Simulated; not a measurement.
# MgTeWO2: a trial structure relaxed, part 4 of 4

Aim: relax a trial structure of MgTeWO2 and see where it ends.

DFT PBE, scalar-relativistic, plane waves, PAW.

**5. Variant: xc_grid 2, hubbard.sites [{species: W, l: d, u_eff: 5.0}], hubbard.double_counting fll, n_extra_bands 16**

Input file input.yaml:

```yaml
crystal:
  lattice:
    - [3.9136115955, 0.0, 0.0]
    - [0.0, 3.9136115955, 0.0]
    - [0.0, 0.0, 5.9615509315]
  atoms:
    - { symbol: Mg, position: [0.5, 0.5, 0.5] }
    - { symbol: Te, position: [0.0, 0.0, 0.5] }
    - { symbol: W, position: [0.0, 0.0, 0.0] }
    - { symbol: O, position: [0.5, 0.0, 0.0] }
    - { symbol: O, position: [0.0, 0.5, 0.0] }
basis:
  ecutwfc: 420
  xc_grid: 2
kpoints:
  mp_grid: { grid: [10, 10, 6] }
hamiltonian:
  xc: pbe
  hubbard: { sites: [{ species: W, l: d, u_eff: 5.0 }], double_counting: fll }
scf:
  occupations: { method: gaussian, width: 0.1 }
  n_extra_bands: 16
output:
  forces: true
  eigenvalues: true
  stress: true
```

The run is started by

```
$ dft run input.yaml --threads 1 --pin off --max-ram 2048MiB --backend cpu --events-out ev --progress --plain --runs-dir out
```

Log, shortened:

```text
Warning: RAYON_NUM_THREADS=1 ignored (pool sized by the plan → 1); use --threads N
Mg: projections on atomic orbitals take those of the free atom [He] 2s2 2p6 3s2, of charge +0.00 (hamiltonian.pseudopotentials.projection_atoms); the dataset's partial waves leave at most 2.0e-8 of an orbital's norm unspanned inside its sphere
[...]
  atom   2  Te    -0.00000000     0.00000000     0.00000000
  atom   3  W     -0.00000000     0.00000000     0.00000000
  atom   4  O      0.00000000     0.00000000     0.00000000
  atom   5  O      0.00000000     0.00000000     0.00000000
[...]
--- Stress (GPa, compression-positive) ---
        1.435929       0.000000       0.000000
        0.000000       1.435929       0.000000
        0.000000       0.000000      -0.206929
  P = ⅓ Tr σ = 0.8883 GPa (8.883 kbar)
--- Band table (eV; the first three rows and the last of 84) ---
[...]
Occupation matrices written to <dir>
```

Wall time 35 s (1 thread of AMD EPYC 7R43 (Zen 3), shared host); peak memory 0.73 GiB.

```
    run     ending                                        energy change  pressure (GPa)  gap (eV)  force (eV/Å)  cycles     time
 step 4  converged                                                    0             0.0      0.00          0.00       -  1.9 min
variant  converged  +1.17 eV/atom (U changed: no physical gain or loss)             0.9      0.00          0.00      13     35 s
```

Changing the numerical grids, Hubbard U and band count moves the energy by +1.17 eV/atom, and the pressure goes from 0.0 to 0.9 GPa. The U term adds an energy of its own, so the shift says nothing about which run is better.

**6. Results**

What follows sums up all 4 parts. Changes of volume or cell count from the first structure of part 1.

| quantity | value |
| --- | --- |
| symmetry at the end (tolerance 0.05 Å) | space group P4/mmm (No. 123) |
| conventional cell | a = 3.914 Å, b = 3.914 Å, c = 5.962 Å, α = 90.00°, β = 90.00°, γ = 90.00° |
| volume | 18.26 Å³/atom |
| energy over the elements (uncorrected; H, N, O, F and Cl as molecules) | -1.11 eV/atom |
| gap on the mesh | none (metal) |

**Reading.** The space group P4/mmm (No. 123) is kept, and the volume per atom grows by 7.7 % from the first guess. A negative formation energy is needed for stability but isn't enough; other structures and compounds were not set against it here. No finished test with a distortion of lower symmetry is shown, so the end may be a saddle point. The runs treat Te, W without spin-orbit coupling. Some metallic runs here have no spin polarisation while others do, so their energies compare only roughly. Other magnetic orders were not searched.
